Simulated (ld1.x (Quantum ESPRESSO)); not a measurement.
# Nickel: generating and testing an RRKJ potential

Do these settings give a usable potential? It is generated, then checked for transferability, scattering, ghosts and hardness.

The numbers are computed with ld1.x (Quantum ESPRESSO) 7.5 (LDA (PW92), scalar-relativistic, spin-unpolarised reference atom).

**1. Settings**

The settings as typed:

* element: nickel (Ni, Z = 28)
* type: norm-conserving RRKJ (Kleinman–Bylander form)
* frozen core: [Ne]
* valence charge: 18
* reference configuration: 3s2 3p6 3d8 4s2 4p0
* partial waves: 3p (bound): rc 0.85 bohr; 3d (bound): rc 1.10 bohr; 3s (bound): rc 1.10 bohr
* occupied shells without a wave: 4s
* local potential: the s channel
* core correction: a·sin(br)/r model core, default radius (core density twice the valence density)

The nodes and maxima of the atom's own shells, from an earlier all-electron run, set the scale for the radii.

All-electron outer shells of the reference configuration (LDA (PW92), scalar-relativistic, ld1.x):

| shell | level (eV) | outermost node (bohr) | outermost maximum (bohr) |
| --- | --- | --- | --- |
| 2s | -979.83 | 0.07 | 0.21 |
| 2p | -844.15 | – | 0.16 |
| 3s | -110.50 | 0.30 | 0.64 |
| 3p | -71.26 | 0.27 | 0.65 |
| 3d | -9.14 | – | 0.63 |
| 4s | -5.86 | 0.92 | 2.21 |
| 4p | -1.34 | 1.00 | 3.14 |

**2. Generation**

Ni.in

```
 &input
   title='Ni', zed=28., rel=1, dft='PW', iswitch=3,
   config='[Ar] 3d8 4s2 4p0',
   nld=3, rlderiv=1.20, eminld=-10.0, emaxld=5.0, deld=0.04
 /
 &inputp
   pseudotype=2, tm=.false., lloc=0,
   nlcc=.true.,
   file_pseudopw='Ni.UPF', file_wfcaegen='ae.wfc', file_wfcncgen='nc.wfc', file_beta='beta', file_chi='chi'
 /
3
3P  2  1   6.00   0.00  0.85  0.85  0.0
3D  3  2   8.00   0.00  1.10  1.10  0.0
3S  1  0   2.00   0.00  1.10  1.10  0.0
 &test
   configts(1)='3s2 3p6 3d8 4s2 4p0'
 /
```

Launch:

```
$ ld1.x < Ni.in > Ni.out
```

What the program wrote to Ni.out (without the banner and most projector matrices):

```text
     Program LD1 v.7.5
     --------------------------- All-electron run ----------------------------

     Ni
     scalar relativistic calculation

     atomic number is 28.00
     dft =PW   lsd =0 sic =0 latt =0  beta=0.20 tr2=1.0E-14
     Exchange-correlation= PW
                           (   1   4   0   0   0   0   0)
     mesh =1195 r(mesh) =  98.77016 a.u. xmin = -7.00 dx = 0.01250
     1 Ry =  13.60569312 eV, c = 137.03599908

     n l     nl                  e(Ry)          e(Ha)          e(eV)
     1 0     1S 1( 2.00)      -602.3299      -301.1649     -8195.1153
     2 0     2S 1( 2.00)       -72.0161       -36.0081      -979.8293
     2 1     2P 1( 6.00)       -62.0442       -31.0221      -844.1544
     3 0     3S 1( 2.00)        -8.1217        -4.0608      -110.5009
     3 1     3P 1( 6.00)        -5.2375        -2.6187       -71.2598
     3 2     3D 1( 8.00)        -0.6718        -0.3359        -9.1403
     4 0     4S 1( 2.00)        -0.4307        -0.2153        -5.8596
     4 1     4P 1( 0.00)        -0.0983        -0.0492        -1.3374

     final scf error:  6.5E-15 reached in  34 iterations

     Etot =   -3036.119779 Ry,   -1518.059890 Ha,  -41308.514003 eV

     Ekin =    3076.951429 Ry,    1538.475714 Ha,   41864.056897 eV
     Encl =   -7292.255387 Ry,   -3646.127694 Ha,  -99216.188971 eV
     Eh   =    1300.594402 Ry,     650.297201 Ha,   17695.488315 eV
     Exc  =    -121.410223 Ry,     -60.705112 Ha,   -1651.870243 eV

     normalization and overlap integrals

     s(1S/1S) =  1.000000  <r> =   0.0542  <r2> =    0.0039  r(max) =   0.0353
     s(2S/2S) =  1.000000  <r> =   0.2454  <r2> =    0.0711  r(max) =   0.2055
     s(2P/2P) =  1.000000  <r> =   0.2155  <r2> =    0.0570  r(max) =   0.1641
     s(3S/3S) =  1.000000  <r> =   0.7415  <r2> =    0.6357  r(max) =   0.6410
     s(3P/3P) =  1.000000  <r> =   0.7794  <r2> =    0.7184  r(max) =   0.6491
     s(3D/3D) =  1.000000  <r> =   1.0110  <r2> =    1.3883  r(max) =   0.6252
     s(4S/4S) =  1.000000  <r> =   2.7829  <r2> =    9.0566  r(max) =   2.2096
     s(4P/4P) =  1.000000  <r> =   4.2187  <r2> =   21.6092  r(max) =   3.1355

     ------------------------ End of All-electron run ------------------------

     --------------------- Generating NC pseudopotential ---------------------

      Generating local pot.: lloc=0, matching radius rcloc =   1.1000

      Computing core charge for nlcc:

       r > 0.35 : true rho core
       r < 0.35 : rho core = a sin(br)/r    a=  64.73  b=   7.52

      Integrated core pseudo-charge :   6.09

      Wfc   3P  rcut= 0.855  Estimated cut-off energy=      243.13 Ry
      This function has    0 nodes for 0 < r <    0.855

      Wfc   3D  rcut= 1.097  Estimated cut-off energy=      193.68 Ry
      This function has    0 nodes for 0 < r <    1.097

     ------------------- End of pseudopotential generation -------------------

     [... the all-electron block is printed once more ...]


     Computing logarithmic derivative in   1.20510
     Computing logarithmic derivative in   1.20510
     Computing the partial wave expansion
       no projector for channel:   0
     R is outside the sphere for l=    1 j= 0.00
     R is outside the sphere for l=    2 j= 0.00

     ---------------------- Testing the pseudopotential ----------------------

     Ni
     scalar relativistic calculation

     atomic number is 28.00   valence charge is 18.00
     dft =PW   lsd =0 sic =0 latt =0  beta=0.20 tr2=1.0E-14
     mesh =1195 r(mesh) =  98.77016 xmin = -7.00 dx = 0.01250

     n l     nl             e AE (Ry)        e PS (Ry)    De AE-PS (Ry)
     1 0     3S   1( 2.00)       -8.12167       -8.12167        0.00001
     2 1     3P   1( 6.00)       -5.23750       -5.23751        0.00002
     3 2     3D   1( 8.00)       -0.67180       -0.67181        0.00001
     2 0     4S   1( 2.00)       -0.43067       -0.47486        0.04419  !
     3 1     4P   1( 0.00)       -0.09830       -0.10279        0.00449

     eps = 3.0E-15  iter = 25

     Etot =   -3036.119779 Ry,   -1518.059890 Ha,  -41308.514003 eV
     Etotps =  -355.743276 Ry,    -177.871638 Ha,   -4840.133846 eV

     Ekin =     183.584380 Ry,      91.792190 Ha,    2497.792741 eV
     Encl =    -715.913482 Ry,    -357.956741 Ha,   -9740.499134 eV
     Ehrt =     294.612556 Ry,     147.306278 Ha,    4008.408029 eV
     Ecxc =     -52.296738 Ry,     -26.148369 Ha,    -711.533368 eV
     (Ecc =     -16.122251 Ry,      -8.061125 Ha,    -219.354393 eV)
     Epseu=     -65.729993 Ry,     -32.864997 Ha,    -894.302115 eV

     ---------------------- End of pseudopotential test ----------------------
```

Run time: 1.4 s. Hardware: 1 thread of Neoverse-V2, shared host. (Generation and the later configuration tests together.)

All-electron and pseudo partial waves u(r) = r·R(r), from the program's wave files:

```csv
r (bohr),3p AE,3p PS,3d AE,3d PS
0.055,-0.3488,0.0190,0.0227,0.0034
0.110,-0.6268,0.0757,0.1161,0.0264
0.165,-0.5832,0.1690,0.2598,0.0837
0.220,-0.3237,0.2956,0.4200,0.1820
0.275,0.0226,0.4489,0.5724,0.3184
0.330,0.3681,0.6182,0.7034,0.4809
0.385,0.6658,0.7897,0.8075,0.6516
0.440,0.8970,0.9476,0.8843,0.8109
0.495,1.0596,1.0776,0.9361,0.9415
0.550,1.1605,1.1691,0.9663,1.0321
0.605,1.2099,1.2180,0.9790,1.0789
0.660,1.2189,1.2267,0.9778,1.0858
0.715,1.1977,1.2028,0.9661,1.0618
0.770,1.1550,1.1568,0.9467,1.0187
0.825,1.0979,1.0980,0.9217,0.9677
0.880,1.0319,1.0319,0.8930,0.9172
0.935,0.9611,0.9611,0.8618,0.8716
0.990,0.8886,0.8886,0.8291,0.8318
1.045,0.8167,0.8167,0.7959,0.7961
1.100,0.7469,0.7469,0.7625,0.7625
1.155,0.6802,0.6802,0.7294,0.7294
1.210,0.6173,0.6173,0.6970,0.6970
1.265,0.5586,0.5586,0.6654,0.6654
1.320,0.5041,0.5041,0.6347,0.6347
1.375,0.4540,0.4540,0.6051,0.6051
1.430,0.4080,0.4080,0.5767,0.5767
```

[end of part 1 of 2]
